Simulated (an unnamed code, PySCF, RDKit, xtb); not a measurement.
# Which structure has the formula CHBClLi?, part 2 of 2

Task: start from the formula CHBClLi, draw up candidate structures, narrow them down in stages, and characterise the one that lies lowest at 298.15 K.

xtb, the unnamed code and PySCF; isolated molecules. Earlier steps stand in the parts before.

### Step 12. Density, orbitals and dipole (PBE0/def2-TZVPD)

The input, input.yaml:

```yaml
crystal:
  periodic: [false, false, false]
  atoms:
    - {symbol: C, position_ang: [-1.184394, -1.631884, 0.513204]}
    - {symbol: B, position_ang: [-0.372293, -2.625116, 0.909899]}
    - {symbol: Cl, position_ang: [0.555190, -4.070336, 1.171590]}
    - {symbol: Li, position_ang: [-1.789550, -2.788204, -0.953154]}
    - {symbol: H, position_ang: [-1.637521, -0.647711, 0.560504]}
basis:
  gaussian:
    orbitals: def2-TZVPD
output: {forces: true, orbitals: {seedname: orbitals}}
hamiltonian:
  xc: {name: PBE0}
```

Run with:

```bash
$ dft run input.yaml --threads 1 --pin off --max-ram 2610MiB --events-out events.jsonl --progress --plain --runs-dir runs
```

What it wrote, cut to the lines that bear on the results:

```text
Warning: RAYON_NUM_THREADS=1 ignored (pool sized by the plan → 1); use --threads N
Functional definition: PBE0
  name "PBE0"
[...]
863 factors; their error is unknown
[...]
mean field -14450.46011059 eV, -531.0446141904 hartree, gradient 2.4e-5 eV, S^2 0.000000; 0 other end points of the search recorded, 0 dependent functions left out
[...]
reference -14450.46015855 eV, -531.0446159530 hartree; 16, 16 occupied and 130, 130 virtual orbitals, 863 factors
Total energy: -14450.46015855 eV, -531.0446159530 hartree
Atom 0 at    -1.184394    -1.631884     0.513204 Å, force     0.345357    -0.227681     0.292298 eV/Å
Atom 1 at    -0.372293    -2.625116     0.909899 Å, force    -0.343894     0.324699    -0.224882 eV/Å
Atom 2 at     0.555190    -4.070336     1.171590 Å, force    -0.153373     0.259674    -0.032273 eV/Å
Atom 3 at    -1.789550    -2.788204    -0.953154 Å, force    -0.003281     0.032555     0.015812 eV/Å
Atom 4 at    -1.637521    -0.647711     0.560504 Å, force     0.155192    -0.389246    -0.050955 eV/Å
Dipole moment:    -0.632667    -0.393057    -1.028720 e Å
```

Run time: 9.9 s. Hardware: 1 thread of Intel Xeon at 2.50GHz (Skylake/Cascade Lake), shared host.

### Step 13. Frequencies after a tight-binding relaxation (GFN2-xTB)

The input, start.xyz:

```xyz
5
c269a
C     -1.184394    -1.631884     0.513204
B     -0.372293    -2.625116     0.909899
Cl     0.555190    -4.070336     1.171590
Li    -1.789550    -2.788204    -0.953154
H     -1.637521    -0.647711     0.560504
```

Run with:

```bash
$ xtb start.xyz --gfn 2 --ohess tight
```

What it wrote, cut to the lines that bear on the results:

```text
* xtb version 6.7.1
[...]
          :  # basis functions                  23          :
[...]
          :  # electrons                        16          :
[...]
          :  Hamiltonian                  GFN2-xTB          :
[...]
          :  net charge                          0          :
          :  unpaired electrons                  0          :
[...]
   *** convergence criteria satisfied after 15 iterations ***
[...]
   *** GEOMETRY OPTIMIZATION CONVERGED AFTER 14 ITERATIONS ***
[...]
   *** convergence criteria satisfied after 3 iterations ***
[...]
         ::                     SUMMARY                     ::
         :::::::::::::::::::::::::::::::::::::::::::::::::::::
         :: total energy              -8.654533898927 Eh    ::
         :: gradient norm              0.000108843156 Eh/a0 ::
         :: HOMO-LUMO gap              2.383963964794 eV    ::
         ::.................................................::
         :: SCC energy                -8.750207774368 Eh    ::
         :: -> isotropic ES            0.063133377338 Eh    ::
         :: -> anisotropic ES          0.004775118017 Eh    ::
         :: -> anisotropic XC         -0.002750245613 Eh    ::
         :: -> dispersion             -0.002082172348 Eh    ::
         :: repulsion energy           0.095673875441 Eh    ::
         :: add. restraining           0.000000000000 Eh    ::
         :: total charge               0.000000000000 e     ::
         :::::::::::::::::::::::::::::::::::::::::::::::::::::
[...]
         8        2.0000           -0.3126634              -8.5080 (HOMO)
         9                         -0.2250546              -6.1240 (LUMO)
[...]
     #   Z          covCN         q      C6AA      α(0)
     1   6 C        2.598    -0.369    38.709    10.174
     2   5 B        2.550     0.188    19.599     7.602
     3  17 Cl       1.376    -0.331   109.827    16.033
     4   3 Li       2.134     0.485    34.472    17.758
     5   1 H        0.927     0.026     2.640     2.541
[...]
          | TOTAL ENERGY               -8.654533899060 Eh   |
          | TOTAL ENTHALPY             -8.630041731242 Eh   |
          | TOTAL FREE ENERGY          -8.663779059340 Eh   |
          | GRADIENT NORM               0.000109524345 Eh/α |
[...]
```

### Step 14. Electronic excitations (TD-B3LYP/def2-SVPD)

An in-house driver calls PySCF's response routines at TD-B3LYP/def2-SVPD; it has no typed input.

What it wrote:

```text
coarse grid: 5496 points
cycle   1  E = -530.9276503314  dE =  3.576e-01  |g| = 6.365e-01  |ddm| = 3.260e+00
cycle   2  E = -530.5687032857  dE =  3.589e-01  |g| = 1.143e+00  |ddm| = 2.599e+00
cycle   3  E = -531.0398746249  dE = -4.712e-01  |g| = 1.627e-01  |ddm| = 2.106e+00
cycle   4  E = -531.0477129653  dE = -7.838e-03  |g| = 7.013e-02  |ddm| = 3.163e-01
cycle   5  E = -531.0492872616  dE = -1.574e-03  |g| = 2.168e-02  |ddm| = 1.073e-01
cycle   6  E = -531.0494269445  dE = -1.397e-04  |g| = 3.036e-03  |ddm| = 2.963e-02
cycle   7  E = -531.0494299251  dE = -2.981e-06  |g| = 4.985e-04  |ddm| = 5.355e-03
final grid: 50384 points
cycle   8  E = -531.1035611405  dE = -2.216e-05  |g| = 4.637e-03  |ddm| = 4.531e-02
cycle   9  E = -531.1035422793  dE =  1.886e-05  |g| = 9.150e-03  |ddm| = 1.524e-02
cycle  10  E = -531.1035669635  dE = -2.468e-05  |g| = 1.001e-03  |ddm| = 1.066e-02
cycle  11  E = -531.1035672805  dE = -3.170e-07  |g| = 1.865e-04  |ddm| = 1.378e-03
cycle  12  E = -531.1035672924  dE = -1.191e-08  |g| = 4.449e-05  |ddm| = 2.709e-04
cycle  13  E = -531.1035672931  dE = -6.733e-10  |g| = 7.086e-06  |ddm| = 6.602e-05
converged SCF energy = -531.1035672931

Static polarisability (au): isotropic 58.192, principal 48.713 48.774 77.089

Singlet excitations
state   eV       nm        f      main configurations
  1   2.8092    441.4   0.02103   H->L 1.00
  2   3.5440    349.8   0.02753   H-1->L 0.98
  3   3.8310    323.6   0.00096   H->L+1 0.93
  4   4.5431    272.9   0.03155   H->L+2 0.71, H-1->L+1 0.26
  5   4.7175    262.8   0.01711   H->L+3 0.83, H->L+4 0.10
  6   4.8276    256.8   0.12273   H-1->L+1 0.68, H->L+2 0.27
  7   5.0750    244.3   0.00019   H->L+4 0.62, H-1->L+2 0.29
  8   5.0935    243.4   0.05087   H-1->L+2 0.68, H->L+4 0.21, H->L+3 0.09

Triplet excitations (Tamm-Dancoff, eV): 2.7846 3.4045 3.6489
```

The roots found:

```
excited state  energy (eV)  strength
            1        2.809    0.0210
            2        3.544    0.0275
            3        3.831    0.0010
            4        4.543    0.0316
            5        4.718    0.0171
            6        4.828    0.1227
            7        5.075    0.0002
            8        5.093    0.0509
```

### Step 15. NMR shieldings (GIAO PBE0/pcSseg-1)

An in-house driver calls PySCF's response routines at GIAO PBE0/pcSseg-1; it has no typed input.

What it wrote:

```text
coarse grid: 5496 points
cycle   1  E = -530.8585590085  dE =  3.731e-01  |g| = 6.060e-01  |ddm| = 2.005e+00
cycle   2  E = -530.6405884823  dE =  2.180e-01  |g| = 9.786e-01  |ddm| = 1.255e+00
cycle   3  E = -530.9558113573  dE = -3.152e-01  |g| = 1.572e-01  |ddm| = 9.518e-01
cycle   4  E = -530.9635767559  dE = -7.765e-03  |g| = 4.478e-02  |ddm| = 1.805e-01
cycle   5  E = -530.9641452668  dE = -5.685e-04  |g| = 1.555e-02  |ddm| = 4.821e-02
cycle   6  E = -530.9642102970  dE = -6.503e-05  |g| = 2.252e-03  |ddm| = 1.627e-02
cycle   7  E = -530.9642117677  dE = -1.471e-06  |g| = 3.158e-04  |ddm| = 2.144e-03
final grid: 50384 points
cycle   8  E = -530.9758043332  dE = -2.677e-05  |g| = 5.385e-03  |ddm| = 2.222e-02
cycle   9  E = -530.9757964363  dE =  7.897e-06  |g| = 7.426e-03  |ddm| = 9.682e-03
cycle  10  E = -530.9758113872  dE = -1.495e-05  |g| = 1.656e-03  |ddm| = 6.234e-03
cycle  11  E = -530.9758121591  dE = -7.718e-07  |g| = 3.730e-04  |ddm| = 1.639e-03
cycle  12  E = -530.9758121996  dE = -4.048e-08  |g| = 1.000e-04  |ddm| = 3.618e-04
cycle  13  E = -530.9758122022  dE = -2.643e-09  |g| = 1.570e-05  |ddm| = 1.099e-04
cycle  14  E = -530.9758122023  dE = -8.140e-11  |g| = 1.703e-06  |ddm| = 2.094e-05
converged SCF energy = -530.9758122023

GIAO shielding tensors (ppm)
atom      isotropic    diamagn.    paramagn.     s11        s22        s33       span
  0 C      153.066     261.669    -108.604     98.050    107.205    253.942    155.892
  1 B       88.961     201.569    -112.608     24.696     37.432    204.756    180.060
  2 Cl     999.066    1147.492    -148.426    888.336    965.618   1143.244    254.908
  3 Li      86.424      97.761     -11.337     78.150     79.693    101.429     23.279
  4 H       30.658      30.904      -0.246     25.317     25.566     41.091     15.773
```

Isotropic shieldings (absolute, not shifts):

```
atoms  shielding (ppm)
   C1            153.1
   B2             89.0
  Cl3            999.1
  Li4             86.4
   H5            30.66
```

### Step 16. The cation at the same geometry (PBE0/def2-TZVPD)

Changes to input.yaml since step 12:

```diff
@@ -9,6 +9,5 @@
 basis:
-  gaussian:
-    orbitals: def2-TZVPD
-output: {forces: true, orbitals: {seedname: orbitals}}
-hamiltonian:
-  xc: {name: PBE0}
+  gaussian: {orbitals: def2-TZVPD}
+total_charge: 1
+magnetization: {spin_polarized: true, initial_magnetization: 1}
+hamiltonian: {xc: {name: PBE0}}
```

Run with:

```bash
$ dft run input.yaml --threads 1 --pin off --max-ram 2610MiB --events-out events.jsonl --progress --plain --runs-dir runs
```

What it wrote:

```text
Warning: RAYON_NUM_THREADS=1 ignored (pool sized by the plan → 1); use --threads N
Functional definition: PBE0
  name "PBE0"
  parameter a = 0.25
  parameter kappa = 0.804
  parameter beta = 0.06672455060314922
  exchange = (1 - a)*pbe_x(kappa = kappa, mu = beta*pi^2/3) + a*exact_x
  correlation = pbe_c(beta = beta)
863 factors; their error is unknown
mean field evaluation 1: about -14428.6911 eV, gradient 5.2e1 eV
mean field evaluation 2: about -14402.0852 eV, gradient 7.4e1 eV
mean field evaluation 4: about -14442.5759 eV, gradient 7.6e0 eV
mean field evaluation 8: about -14442.8925 eV, gradient 7.2e-2 eV
mean field evaluation 16: about -14442.9204 eV, gradient 2.7e-4 eV
mean field -14442.92043919 eV, -530.7675363771 hartree, gradient 2.7e-5 eV, S^2 0.753781; 2 other end points of the search recorded, 0 dependent functions left out
reference -14442.92047883 eV, -530.7675378338 hartree; 16, 15 occupied and 130, 131 virtual orbitals, 863 factors
Total energy: -14442.92047883 eV, -530.7675378338 hartree
```

Run time: 16 s. Hardware: 1 thread of Intel Xeon at 2.50GHz (Skylake/Cascade Lake), shared host.

Difference from the parent: 7.54 eV.

### Step 17. The anion at the same geometry (PBE0/def2-TZVPD)

The input, input.yaml:

```yaml
crystal:
  periodic: [false, false, false]
  atoms:
    - symbol: C
      position_ang: [-1.184394, -1.631884, 0.513204]
    - symbol: B
      position_ang: [-0.372293, -2.625116, 0.909899]
    - symbol: Cl
      position_ang: [0.555190, -4.070336, 1.171590]
    - symbol: Li
      position_ang: [-1.789550, -2.788204, -0.953154]
    - symbol: H
      position_ang: [-1.637521, -0.647711, 0.560504]
basis:
  gaussian:
    orbitals: def2-TZVPD
total_charge: -1
magnetization:
  spin_polarized: true
  initial_magnetization: 1
hamiltonian:
  xc: pbe0
scf:
  lower_state_search: "off"
```

Run with:

```bash
$ dft run input.yaml --threads 1 --pin off --max-ram 2610MiB --events-out events.jsonl --progress --plain --runs-dir runs
```

What it wrote, cut to the lines that bear on the results:

```text
Warning: RAYON_NUM_THREADS=1 ignored (pool sized by the plan → 1); use --threads N
Functional definition: PBE0
  name "PBE0"
[...]
863 factors; their error is unknown
[...]
mean field -14450.99298318 eV, -531.0641968970 hartree, gradient 2.6e-6 eV, S^2 0.750216; 0 other end points of the search recorded, 0 dependent functions left out
reference -14450.99303520 eV, -531.0641988088 hartree; 17, 16 occupied and 129, 130 virtual orbitals, 863 factors
Total energy: -14450.99303520 eV, -531.0641988088 hartree
Checks for a lower state left out: stability, starts, cluster_reference, orbital_swaps, neighbouring_geometries, increment
```

Run time: 9.6 s. Hardware: 1 thread of Intel Xeon at 2.50GHz (Skylake/Cascade Lake), shared host.

Parent less the species with the added electron: 0.53 eV.

### Step 18. The triplet at the same geometry (PBE0/def2-TZVPD)

Changes to input.yaml since step 17:

```diff
@@ -14,11 +14,4 @@
 basis:
-  gaussian:
-    orbitals: def2-TZVPD
-total_charge: -1
-magnetization:
-  spin_polarized: true
-  initial_magnetization: 1
-hamiltonian:
-  xc: pbe0
-scf:
-  lower_state_search: "off"
+  gaussian: {orbitals: def2-TZVPD}
+magnetization: {spin_polarized: true, initial_magnetization: 2}
+hamiltonian: {xc: pbe0}
```

Run with:

```bash
$ dft run input.yaml --threads 1 --pin off --max-ram 2610MiB --events-out events.jsonl --progress --plain --runs-dir runs
```

What it wrote:

```text
Warning: RAYON_NUM_THREADS=1 ignored (pool sized by the plan → 1); use --threads N
Functional definition: PBE0
  name "PBE0"
  parameter a = 0.25
  parameter kappa = 0.804
  parameter beta = 0.06672455060314922
  exchange = (1 - a)*pbe_x(kappa = kappa, mu = beta*pi^2/3) + a*exact_x
  correlation = pbe_c(beta = beta)
863 factors; their error is unknown
mean field evaluation 1: about -14428.6801 eV, gradient 5.5e1 eV
mean field evaluation 2: about -14343.1340 eV, gradient 9.9e1 eV
mean field evaluation 4: about -14446.2227 eV, gradient 1.1e1 eV
mean field evaluation 8: about -14447.2578 eV, gradient 7.2e-1 eV
mean field evaluation 16: about -14447.3464 eV, gradient 1.9e-1 eV
mean field evaluation 32: about -14447.3472 eV, gradient 5.3e-5 eV
mean field -14447.34720299 eV, -530.9302169461 hartree, gradient 6.5e-6 eV, S^2 2.003338; 7 other end points of the search recorded, 0 dependent functions left out
reference -14447.34724481 eV, -530.9302184832 hartree; 17, 15 occupied and 129, 131 virtual orbitals, 863 factors
Total energy: -14447.34724481 eV, -530.9302184832 hartree
```

It took 34 s on 1 thread of Intel Xeon at 2.50GHz (Skylake/Cascade Lake), shared host.

It lies 3.11 eV above the singlet.

### Step 19. Stability of the closed-shell solution (PBE0/def2-SVP)

The input, input.py:

```python
from pyscf import gto, dft

mol = gto.M(
    atom='''
C   -1.184394  -1.631884   0.513204
B   -0.372293  -2.625116   0.909899
Cl   0.555190  -4.070336   1.171590
Li  -1.789550  -2.788204  -0.953154
H   -1.637521  -0.647711   0.560504
''',
    basis='def2-svp',
    max_memory=1860,
    spin=0,
    verbose=3,
)

myscf = dft.RKS(mol, xc='pbe0')
myscf = myscf.density_fit(auxbasis='def2-universal-jkfit')
myscf.grids.level = 3
myscf.max_cycle = 100
myscf.kernel()
if not myscf.converged:
    myscf = myscf.newton().run(myscf.mo_coeff, myscf.mo_occ)

etot = myscf.e_tot
print('E(%s) = %.9f' % ('PBE0', etot))
mo_i, mo_e, stable_i, stable_e = myscf.stability(internal=True, external=True, return_status=True)
print('stable: internal', stable_i, 'external', stable_e)
```

Run with:

```bash
$ OMP_NUM_THREADS=1 python input.py
```

What it wrote:

```text
converged SCF energy = -530.810217695184
E(PBE0) = -530.810217695
<class 'pyscf.df.df_jk.DFRKS'> wavefunction is stable in the internal stability analysis
<class 'pyscf.df.df_jk.DFRKS'> wavefunction is stable in the real -> complex stability analysis
<class 'pyscf.df.df_jk.DFRKS'> wavefunction is stable in the RHF/RKS -> UHF/UKS stability analysis
stable: internal True external True
```

### Step 20. Summary of results

What follows sums up all 2 parts.

```
                                                     quantity                                                                   value
                                       lowest structure found                                        [Cl][B]1[Li][CH]1 ‡, singlet, Cs
                                                next finalist               [BH]1[Li]2[Cl][C]12 ‡, singlet, 30.0 kcal/mol higher in G
                    share at equilibrium, among the finalists                                                                 100.0 %
                                                       funnel  26 starts, 7 minima at GFN2-xTB, 7 screening runs, 3 relaxed, 3 ranked
harmonic wavenumbers, lowest and highest (r2SCAN-D4/def2-SVP)                                                        97 and 3334 cm⁻¹
                          rotational constants, same geometry                                             0.8164, 0.1336, 0.1148 cm⁻¹
                              dipole moment (PBE0/def2-TZVPD)                                                                  6.10 D
                                HOMO energy (PBE0/def2-TZVPD)                                                                -5.48 eV
                                LUMO energy (PBE0/def2-TZVPD)                                                                -1.31 eV
                              HOMO–LUMO gap (PBE0/def2-TZVPD)                                                                 4.16 eV
                       lowest excitation (TD-B3LYP/def2-SVPD)                                                     2.81 eV (f = 0.021)
                 strongest of the states computed, same level                                                     4.83 eV (f = 0.123)
          lowest triplet excitation, same level, Tamm-Dancoff                                                                 2.78 eV
                                   vertical ionisation energy                                                                 7.54 eV
                                   vertical electron affinity                                                                 0.53 eV
                                vertical triplet less singlet                                                                +3.11 eV
```

The search ends on `[Cl][B]1[Li][CH]1` ‡. The margin of 30.0 kcal/mol over the next finalist is beyond the usual error of the last level; it says nothing of structures that weren't ranked. r2SCAN-D4/def2-SVP, relaxed, HF/def2-TZVPP and MP2/def2-TZVPP already put its bonding pattern lowest among the structures in one piece. The search is not exhaustive (a finite list of starts, one conformer a finalist), so a lower isomer can't be ruled out. Bonds to the alkali or alkaline-earth atom are largely ionic, and its place along soft bends is ill-defined.

‡ marks the bonded skeleton alone, with all bonds drawn single: no Lewis structure was assigned that passes a check against the bond lengths.
